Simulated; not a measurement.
# Te3As: one candidate structure, part 2 of 3

Where does Te3As go from the start given, anti-BiF3 (D0_3) type (Fm-3m, No. 225)?

DFT PBE, scalar-relativistic, plane waves, PAW. Earlier steps stand in the parts before.

## (4) The relaxation

input.yaml reads:

```yaml
crystal:
  lattice:
    - [0.0, 3.7454637785, 3.7454637785]
    - [3.7454637785, 0.0, 3.7454637785]
    - [3.7454637785, 3.7454637785, 0.0]
  atoms:
    - { symbol: Te, position: [0.5, 0.5, 0.5] }
    - { symbol: Te, position: [0.25, 0.25, 0.25] }
    - { symbol: Te, position: [0.75, 0.75, 0.75] }
    - { symbol: As, position: [0.0, 0.0, 0.0] }
basis:
  ecutwfc: 420
kpoints:
  mp_grid: { grid: [12, 12, 12] }
hamiltonian:
  xc: pbe
scf:
  occupations: { method: gaussian, width: 0.1 }
output:
  forces: true
  stress: true
  eigenvalues: true
relax:
  adjacent_minimum: "off"
  f_tol: 0.01
  max_steps: 80
  cell: { stress_tol: 0.05 }
```

The run is started by

```bash
$ dft run input.yaml --threads 1 --pin off --max-ram 2560MiB --backend cpu --events-out ev --progress --plain --runs-dir out
```

The program printed:

```text
Warning: RAYON_NUM_THREADS=1 ignored (pool sized by the plan → 1); use --threads N
Engine: dft, x86_64-unknown-linux-gnu
Pseudopotentials: kind: paw
Pseudopotential: Te, paw, valence charge 16, recommended cutoff 420 eV (normal), Te.paw
Pseudopotential: As, paw, valence charge 15, recommended cutoff 420 eV (normal), As.paw
Functional definition: PBE
  parameter kappa = 0.804
  parameter beta = 0.06672455060314922
  exchange = pbe_x(kappa = kappa, mu = beta*pi^2/3)
  correlation = pbe_c(beta = beta)
Crystal: 4 atoms, lattice volume = 105.086 Å³
Basis set: ecut = 420 eV, 2085 PW (Γ), exchange–correlation on 72×72×72 points (8 copies of the dense FFT grid, shifted against one another)
Bands: 38, of which v1, the nominal top of the filled ones, is band 32 counted from 1 (31 counted from 0)
Symmetry: 48 space group operations
Space group: Fm-3m (ITA 225), of the structure as read, at distance tolerance 4.7e-5 Å
k-points: 72 of 1728
Non-local potential: Te, projectors of the file, l = 0: 2, l = 1: 2, l = 2: 2, l = 3: 2
Non-local potential: As, projectors of the file, l = 0: 2, l = 1: 2, l = 2: 3, l = 3: 1
PAW form: soft (Blöchl's): semilocal exchange-correlation on the pseudo side does not see the compensation charge
PAW one-centre angular grid: Te, 590 points (default); XC on 64 Gauss nodes
PAW one-centre angular grid: As, 590 points (default); XC on 64 Gauss nodes
Initial density: superposition of atomic densities (neutral atoms: chi_scale 0, normalization atom), corrected by the library's trained network
Initial wavefunctions: pseudopotential atomic-orbital guess
Functional: x = pbe(κ = 0.804, μ = 0.2195149727645171), c = pbe(β = 0.06672455060314922)
SCF iter   1: F=—  HF=-25794.380996 eV  |F-HF|=—  |Δ(HF+E_count)|=         —  Δρ=1.12e-3  dr2=1.07e-3  ethr=1.77e-3  ⟨swp⟩=8.3  Hψ=11578  notcnv=0
preconditioner: auto → Kerker (q_TF=auto, 2.505 Å⁻¹)  [metal: Δε(μ)=0.012 eV  Ē_g=8.571 eV  σ=0.100 eV  W_gap=0.07  n_scr=26 (ndim 8)  ℏωp=17.4 eV  f_vac=0.000  D(μ)=3.90/eV (n_scr^D=26)]
SCF iter   2: F=—  HF=-25794.378733 eV  |F-HF|=—  |Δ(HF+E_count)|=   2.26e-3  Δρ=6.36e-4  dr2=2.98e-4  ethr=1.69e-6  ⟨swp⟩=2.6  Hψ=5669  notcnv=0  defer=3
SCF iter   3: F=—  HF=-25794.379020 eV  |F-HF|=—  |Δ(HF+E_count)|=   2.87e-4  Δρ=2.68e-4  dr2=4.43e-5  ethr=4.73e-7  ⟨swp⟩=2.0  Hψ=3835  notcnv=0  defer=3
SCF iter   4: F=—  HF=-25794.379057 eV  |F-HF|=—  |Δ(HF+E_count)|=   3.72e-5  Δρ=9.97e-5  dr2=7.77e-6  ethr=7.03e-8  ⟨swp⟩=2.0  Hψ=3841  notcnv=0  defer=3
SCF iter   5: F=—  HF=-25794.379061 eV  |F-HF|=—  |Δ(HF+E_count)|=   4.09e-6  Δρ=3.60e-5  dr2=1.30e-6  ethr=1.23e-8  ⟨swp⟩=3.0  Hψ=5131  notcnv=0  defer=3
SCF iter   6: F=-25794.379062 eV  HF=-25794.379062 eV  |F-HF|=4.52e-8  |Δ(HF+E_count)|=   3.71e-7  Δρ=9.85e-6  dr2=9.39e-8  ethr=1.59e-10  ⟨swp⟩=7.0  Hψ=13313  notcnv=0
SCF 1 converged in 6 iterations: F = -25794.379062 eV  dr2 = 9.39e-8
relax step   1: F+E_penalty+E_count = -25794.37906157 eV  Δ(F+E_penalty+E_count) = +0.000e0 eV  max|allowed force component| = 6.505e-19 eV/Å  Δτ_max = 0.0000 Å  P = -0.384 GPa  Ω = 105.086 Å³  (6 SCF iters, dr2 threshold 1.00e-7 eV, accepted)
Crystal: 4 atoms, lattice volume = 104.081 Å³
Initial density: handed on by an earlier stage of this run
Initial wavefunctions: those handed on with the density
iter 1 solved again at ethr=4.68e-7 eV; its pass at ethr=3.10e-3 eV (dr2=2.95e-4 eV) is discarded
SCF iter   1: F=—  HF=-25794.379919 eV  |F-HF|=—  |Δ(HF+E_count)|=         —  Δρ=2.36e-4  dr2=1.64e-4  ethr=4.68e-7  ⟨swp⟩=2.7  Hψ=13077  notcnv=0
preconditioner: auto → Kerker (q_TF=auto, 2.509 Å⁻¹)  [metal: Δε(μ)=0.006 eV  Ē_g=8.613 eV  σ=0.100 eV  W_gap=0.03  n_scr=26 (ndim 8)  ℏωp=17.5 eV  f_vac=0.000  D(μ)=3.87/eV (n_scr^D=26)]
SCF iter   2: F=—  HF=-25794.379893 eV  |F-HF|=—  |Δ(HF+E_count)|=   2.58e-5  Δρ=1.05e-4  dr2=2.57e-5  ethr=2.61e-7  ⟨swp⟩=1.2  Hψ=2753  notcnv=0
SCF iter   3: F=—  HF=-25794.379890 eV  |F-HF|=—  |Δ(HF+E_count)|=   3.46e-6  Δρ=4.57e-5  dr2=3.31e-6  ethr=4.07e-8  ⟨swp⟩=2.0  Hψ=3664  notcnv=0
SCF iter   4: F=—  HF=-25794.379889 eV  |F-HF|=—  |Δ(HF+E_count)|=   3.33e-7  Δρ=2.38e-5  dr2=5.17e-7  ethr=5.25e-9  ⟨swp⟩=2.0  Hψ=3920  notcnv=0
SCF iter   5: F=-25794.379890 eV  HF=-25794.379890 eV  |F-HF|=7.92e-9  |Δ(HF+E_count)|=   1.28e-7  Δρ=3.89e-6  dr2=1.82e-8  ethr=5.86e-10  ⟨swp⟩=5.2  Hψ=10087  notcnv=0
SCF 2 converged in 5 iterations: F = -25794.379890 eV  dr2 = 1.82e-8
relax step   2: F+E_penalty+E_count = -25794.37988950 eV  Δ(F+E_penalty+E_count) = -8.279e-4 eV  max|allowed force component| = 1.482e-18 eV/Å  Δτ_max = 0.0000 Å  P = +0.187 GPa  Ω = 104.081 Å³  energy of the carried Pulay correction = +1.904e-4 eV  (5 SCF iters, dr2 threshold 3.69e-7 eV, accepted)
Crystal: 4 atoms, lattice volume = 104.408 Å³
iter 1 solved again at ethr=4.76e-8 eV; its pass at ethr=3.10e-3 eV (dr2=3.00e-5 eV) is discarded
SCF iter   1: F=—  HF=-25794.380020 eV  |F-HF|=—  |Δ(HF+E_count)|=         —  Δρ=7.85e-5  dr2=1.86e-5  ethr=4.76e-8  ⟨swp⟩=2.7  Hψ=12957  notcnv=0
preconditioner: auto → Kerker (q_TF=auto, 2.508 Å⁻¹)  [metal: Δε(μ)=0.008 eV  Ē_g=8.599 eV  σ=0.100 eV  W_gap=0.04  n_scr=26 (ndim 8)  ℏωp=17.4 eV  f_vac=0.000  D(μ)=3.88/eV (n_scr^D=26)]
SCF iter   2: F=—  HF=-25794.380015 eV  |F-HF|=—  |Δ(HF+E_count)|=   5.33e-6  Δρ=3.42e-5  dr2=2.77e-6  ethr=2.95e-8  ⟨swp⟩=1.2  Hψ=2751  notcnv=0
SCF iter   3: F=—  HF=-25794.380015 eV  |F-HF|=—  |Δ(HF+E_count)|=   3.94e-7  Δρ=1.53e-5  dr2=3.80e-7  ethr=4.40e-9  ⟨swp⟩=2.0  Hψ=3578  notcnv=0
SCF iter   4: F=-25794.380015 eV  HF=-25794.380015 eV  |F-HF|=9.41e-9  |Δ(HF+E_count)|=   4.02e-8  Δρ=7.96e-6  dr2=5.58e-8  ethr=1.38e-10  ⟨swp⟩=6.2  Hψ=10347  notcnv=0
SCF 3 converged in 4 iterations: F = -25794.380015 eV  dr2 = 5.58e-8
relax step   3: F+E_penalty+E_count = -25794.38001472 eV  Δ(F+E_penalty+E_count) = -1.252e-4 eV  max|allowed force component| = 2.241e-18 eV/Å  Δτ_max = 0.0000 Å  P = -0.002 GPa  Ω = 104.408 Å³  energy of the carried Pulay correction = +1.284e-4 eV  (4 SCF iters, dr2 threshold 8.71e-8 eV, accepted)
Initial wavefunctions: pseudopotential atomic-orbital guess (no wavefunctions were taken with the density)
iter 1 solved again at ethr=7.55e-8 eV; its pass at ethr=3.10e-3 eV (dr2=4.75e-5 eV) is discarded
SCF iter   1: F=—  HF=-25794.379884 eV  |F-HF|=—  |Δ(HF+E_count)|=         —  Δρ=1.06e-5  dr2=6.53e-8  ethr=7.55e-8  ⟨swp⟩=3.1  Hψ=18290  notcnv=0
preconditioner: auto → Kerker (q_TF=auto, 2.508 Å⁻¹)  [metal: Δε(μ)=0.007 eV  Ē_g=8.599 eV  σ=0.100 eV  W_gap=0.04  n_scr=26 (ndim 8)  ℏωp=17.4 eV  f_vac=0.000  D(μ)=3.88/eV (n_scr^D=26)]
SCF iter   2: F=—  HF=-25794.379882 eV  |F-HF|=—  |Δ(HF+E_count)|=   1.90e-6  Δρ=6.54e-6  dr2=3.18e-8  ethr=1.04e-10  ⟨swp⟩=2.3  Hψ=5052  notcnv=0
SCF iter   3: F=—  HF=-25794.379882 eV  |F-HF|=—  |Δ(HF+E_count)|=   8.41e-9  Δρ=1.86e-6  dr2=4.13e-9  ethr=5.04e-11  ⟨swp⟩=2.6  Hψ=4586  notcnv=0
SCF iter   4: F=—  HF=-25794.379882 eV  |F-HF|=—  |Δ(HF+E_count)|=  2.18e-10  Δρ=6.96e-7  dr2=7.26e-10  ethr=6.56e-12  ⟨swp⟩=2.0  Hψ=3928  notcnv=0
SCF iter   5: F=-25794.379882 eV  HF=-25794.379882 eV  |F-HF|=7.28e-12  |Δ(HF+E_count)|=  3.64e-11  Δρ=1.32e-7  dr2=9.53e-12  ethr=1.00e-12  ⟨swp⟩=4.5  Hψ=11125  notcnv=0
SCF 4 converged in 5 iterations: F = -25794.379882 eV  dr2 = 9.53e-12
relax step   4: F+E_penalty+E_count = -25794.37988250 eV  Δ(F+E_penalty+E_count) = +1.322e-4 eV  max|allowed force component| = 2.096e-18 eV/Å  Δτ_max = 0.0000 Å  P = -0.002 GPa  Ω = 104.408 Å³  stress off target by 2.24e-3 GPa  SCF on the basis re-selected at this cell (its energy is not comparable with the rows above)  (5 SCF iters)
basis re-selected at this cell: Δ(F+E_penalty+E_count) = +1.322e-4 eV, ΔP = +0.000 GPa vs the last step (what re-selecting the basis moved, of the pressure what is left beyond the Pulay correction that the steps carried, after the strain that the cell walked since its last selection, with what the two solves' SCF thresholds leave and, on support functions, any second-order correction that the steps lacked; it is no measure of the basis error at this ecutwfc). This SCF's stress stands 2.24e-3 GPa from its target on what of the cell is left free (relax.cell.stress_tol is 5.00e-2 GPa) and its largest allowed force component is 2.10e-18 eV/Å (relax.f_tol is 1.00e-2 eV/Å): within both
SCF converged after 5 iterations
Free energy (F): -25794.379882 eV
Harris-Foulkes:  -25794.379882 eV  (|F-HF|=7.28e-12)
Internal energy: -25794.360501 eV  (E = F + TS)
E sigma→0 (E₀):  -25794.370192 eV
Entropy (-TS):   -0.019382 eV (-4.845 meV/atom)
Fermi energy:    11.554122 eV
--- Per-component energies (eV) ---
  E_band       = -887.985034
  E_kinetic    = 641.693924
  E_local      = -4573.598248  (includes V_loc(G=0)·N_el)
  E_nonlocal   = -1603.034974
  E_hartree    = 2970.729796
  E_xc         = -451.432898
  E_vxc        = -390.715153  (∫ρ·V_xc dr)
  E_paw        = -15819.641311  (= ΣΔE_a)
  E_vpaw       = -903.789655  (= ΣTr[D̂ρ^β])
  E_aug_tail   = -0.000500  (compensation charges beyond the density's cutoff)
  E_ewald      = -6959.076289
  E_smearing   = -0.019382  (= −TS)
  E_closure    = 0.000000  (closes the sum)
  Σ components = -25794.379882   (vs F -25794.379882, Δ=0.00e0)
--- Forces (eV/Å), atoms counted from 1 ---
  atom   1  Te     0.00000000     0.00000000    -0.00000000
  atom   2  Te     0.00000000     0.00000000     0.00000000
  atom   3  Te    -0.00000000    -0.00000000    -0.00000000
  atom   4  As     0.00000000    -0.00000000     0.00000000
  max |Σ_I F_I| component: 1.45e-18 eV/Å
--- Stress (GPa, compression-positive) ---
       -0.002245      -0.000000      -0.000000
       -0.000000      -0.002245      -0.000000
       -0.000000      -0.000000      -0.002245
  P = ⅓ Tr σ = -0.0022 GPa (-0.022 kbar)
--- Band table (eV; the first three rows and the last of 72) ---
  k-point 0: bands = ["-25.9454", "-25.9454", "-25.9454", "-25.9454", "-25.9454", "-25.8248", "-25.8248", "-25.8172", "-25.8172", "-25.8172", "-25.8120", "-25.8120", "-25.8093", "-25.8093", "-25.8093", "-24.5672", "-24.5672", "-24.5659", "-24.5659", "-24.5659", "-2.6605", "1.3526", "1.5823", "3.2361", "7.9661", "7.9661", "7.9661", "8.0484", "8.0484", "8.0484", "8.9056", "8.9056", "8.9056", "14.5607", "14.5607", "15.0349", "15.0349", "15.0349"]
  k-point 1: bands = ["-25.9454", "-25.9454", "-25.9453", "-25.9453", "-25.9453", "-25.8247", "-25.8247", "-25.8170", "-25.8170", "-25.8169", "-25.8122", "-25.8122", "-25.8097", "-25.8094", "-25.8094", "-24.5672", "-24.5672", "-24.5659", "-24.5659", "-24.5659", "-2.6100", "1.3037", "1.5376", "3.1361", "7.3550", "7.6496", "7.6496", "8.3431", "8.3431", "8.7371", "8.9372", "8.9372", "9.3201", "14.6338", "14.7511", "14.7511", "14.9706", "14.9706"]
  k-point 2: bands = ["-25.9456", "-25.9456", "-25.9451", "-25.9451", "-25.9450", "-25.8241", "-25.8241", "-25.8166", "-25.8166", "-25.8162", "-25.8129", "-25.8129", "-25.8106", "-25.8095", "-25.8095", "-24.5672", "-24.5672", "-24.5659", "-24.5659", "-24.5659", "-2.4595", "1.1266", "1.4339", "2.8812", "7.0350", "7.3694", "7.3694", "8.3365", "8.3365", "9.2861", "9.2861", "9.4177", "10.3721", "13.6725", "14.7512", "14.7512", "15.2952", "15.2952"]
  k-point 71: bands = ["-25.9471", "-25.9450", "-25.9450", "-25.9445", "-25.9442", "-25.8228", "-25.8228", "-25.8161", "-25.8157", "-25.8151", "-25.8151", "-25.8136", "-25.8121", "-25.8121", "-25.8083", "-24.5672", "-24.5672", "-24.5659", "-24.5659", "-24.5658", "-0.1726", "0.0063", "0.0063", "0.7514", "6.8181", "7.1713", "7.1713", "7.4373", "11.3745", "11.4144", "11.5593", "11.5593", "12.6738", "12.9342", "12.9342", "13.0064", "18.5721", "18.5980"]
--- Relaxed structure (3 steps of the walk, 3 accepted, 1 SCFs on fresh bases) ---
  F+E_penalty+E_count = -25794.37988250 eV   max|allowed force component| = 2.096e-18 eV/Å   (the final SCF, on the basis selected at the relaxed cell)
  cell:  # Å, volume = 104.4077 Å³
    - [-3.630452573438108e-34, 3.737381956008559, 3.737381956008559]
    - [3.737381956008559, 2.292917414803016e-34, 3.737381956008559]
    - [3.737381956008559, 3.737381956008559, 1.4649194594574822e-34]
  atoms:
    - { symbol: Te, position: [0.49999999999999994, 0.49999999999999994, 0.49999999999999994] }
    - { symbol: Te, position: [0.24999999999999997, 0.24999999999999997, 0.24999999999999997] }
    - { symbol: Te, position: [0.75, 0.75, 0.75] }
    - { symbol: As, position: [8.687433444274987e-35, -1.0399456857915797e-34, -6.210988699532838e-36] }
```

It took 32 s on 1 thread of Intel Xeon 6975P-C (Granite Rapids), shared host; peak memory 0.55 GiB.

The steps of the relaxation:

| step | E - E(step 1) (eV/cell) | largest force component (eV/Å) | pressure (GPa) | volume (Å³) |
| --- | --- | --- | --- | --- |
| 1 | 0.0000 | 0.0000 | -0.38 | 105.09 |
| 2 | -0.0008 | 0.0000 | 0.19 | 104.08 |
| 3 | -0.0010 | 0.0000 | 0.00 | 104.41 |
| 4 | -0.0008 | 0.0000 | 0.00 | 104.41 |

Step 1 is the start. Step 4 repeats the geometry before it on a plane-wave basis chosen anew for that cell, so its energy need not be comparable with the rows above.

Lengths and angles in the start's conventional setting:

|  | before | after | change |
| --- | --- | --- | --- |
| a (Å) | 7.491 | 7.475 | -0.2 % |
| b (Å) | 7.491 | 7.475 | -0.2 % |
| c (Å) | 7.491 | 7.475 | -0.2 % |
| volume (Å³/atom) | 26.27 | 26.10 | -0.6 % |
| shortest distance (Å) | 3.244 | 3.237 | -0.2 % |
| space group (0.01 Å) | Fm-3m | Fm-3m | same |

Forces and stress were held to the start's 48 operations: a distortion of lower symmetry was not tested.

## (5) Changing settings: xc pbesol

input.yaml reads:

```yaml
crystal:
  lattice:
    - [0.0, 3.737381956, 3.737381956]
    - [3.737381956, 0.0, 3.737381956]
    - [3.737381956, 3.737381956, 0.0]
  atoms:
    - { symbol: Te, position: [0.5, 0.5, 0.5] }
    - { symbol: Te, position: [0.25, 0.25, 0.25] }
    - { symbol: Te, position: [0.75, 0.75, 0.75] }
    - { symbol: As, position: [0.0, 0.0, 0.0] }
basis:
  ecutwfc: 420
kpoints:
  mp_grid: { grid: [12, 12, 12] }
hamiltonian:
  xc: pbesol
scf:
  occupations: { method: gaussian, width: 0.1 }
output:
  forces: true
  eigenvalues: true
  stress: true
```

The run is started by

```bash
$ dft run input.yaml --threads 1 --pin off --max-ram 2560MiB --backend cpu --events-out ev --progress --plain --runs-dir out
```

The program printed, cut to the lines that bear on the results:

```text
Warning: RAYON_NUM_THREADS=1 ignored (pool sized by the plan → 1); use --threads N
[...]
Pseudopotentials: kind: paw
Pseudopotential: Te, paw, valence charge 16, recommended cutoff 420 eV (normal), Te.paw
Pseudopotential: As, paw, valence charge 15, recommended cutoff 420 eV (normal), As.paw
Functional definition: PBEsol
[...]
Crystal: 4 atoms, lattice volume = 104.408 Å³
[...]
--- Forces (eV/Å), atoms counted from 1 ---
  atom   1  Te     0.00000000     0.00000000    -0.00000000
  atom   2  Te    -0.00000000     0.00000000     0.00000000
  atom   3  Te     0.00000000     0.00000000     0.00000000
  atom   4  As     0.00000000    -0.00000000    -0.00000000
[...]
--- Stress (GPa, compression-positive) ---
       -3.248732      -0.000000      -0.000000
        0.000000      -3.248732       0.000000
       -0.000000      -0.000000      -3.248732
  P = ⅓ Tr σ = -3.2487 GPa (-32.487 kbar)
--- Band table (eV; the first three rows and the last of 72) ---
[...]
```

Run time: 9 s. Hardware: 1 thread of Intel Xeon 6975P-C (Granite Rapids), shared host; peak memory 0.55 GiB.

| run | ending | energy change | pressure (GPa) | gap (eV) | force (eV/Å) | cycles | time |
| --- | --- | --- | --- | --- | --- | --- | --- |
| step 4 | converged | - | 0.0 | 0.00 | 0.00 | - | 32 s |
| variant | converged | not comparable | -3.2 | 0.00 | 0.00 | 8 | 9 s |

A change of functional puts the total energy on another scale; the pressure goes from 0.0 to -3.2 GPa. At this fixed cell a lower pressure means that this functional prefers a smaller volume than the reference.

## (6) Reference for the rattle test

input.yaml reads:

```yaml
crystal:
  lattice:
    - [0.0, -3.737381956, -3.737381956]
    - [-3.737381956, 0.0, -3.737381956]
    - [3.737381956, 3.737381956, -7.474763912]
  atoms:
    - { symbol: Te, position: [0.25, 0.25, 0.25] }
    - { symbol: Te, position: [0.75, 0.75, 0.75] }
    - { symbol: Te, position: [0.625, 0.625, 0.125] }
    - { symbol: Te, position: [0.125, 0.125, 0.625] }
    - { symbol: Te, position: [0.875, 0.875, 0.375] }
    - { symbol: Te, position: [0.375, 0.375, 0.875] }
    - { symbol: As, position: [0.5, 0.5, 0.5] }
    - { symbol: As, position: [1.0, 1.0, 0.0] }
basis:
  ecutwfc: 420
kpoints:
  mp_grid: { grid: [6, 6, 6] }
hamiltonian:
  xc: pbe
scf:
  occupations: { method: gaussian, width: 0.1 }
output:
  forces: true
  stress: true
  eigenvalues: true
```

The run is started by

```bash
$ dft run input.yaml --threads 1 --pin off --max-ram 2560MiB --backend cpu --events-out ev --progress --plain --runs-dir out
```

The program printed, cut to the lines that bear on the results:

```text
Warning: RAYON_NUM_THREADS=1 ignored (pool sized by the plan → 1); use --threads N
[...]
Pseudopotentials: kind: paw
Pseudopotential: Te, paw, valence charge 16, recommended cutoff 420 eV (normal), Te.paw
Pseudopotential: As, paw, valence charge 15, recommended cutoff 420 eV (normal), As.paw
Functional definition: PBE
[...]
Crystal: 8 atoms, lattice volume = 208.815 Å³
[...]
  atom   5  Te     0.00330502     0.00330502    -0.00330502
  atom   6  Te     0.00330502     0.00330502    -0.00330502
  atom   7  As    -0.00000000    -0.00000000    -0.00000000
  atom   8  As    -0.00000000     0.00000000     0.00000000
[...]
--- Stress (GPa, compression-positive) ---
       -0.115685       0.210169      -0.210169
        0.210169      -0.115685      -0.210169
       -0.210169      -0.210169      -0.115685
  P = ⅓ Tr σ = -0.1157 GPa (-1.157 kbar)
--- Band table (eV; the first three rows and the last of 32) ---
[...]
```

Run time: 14 s. Hardware: 1 thread of Intel Xeon 6975P-C (Granite Rapids), shared host; peak memory 0.71 GiB.

The cell is 2 times the relaxed one, so that distortions of longer period can show.

(Continued in part 3 of 3.)
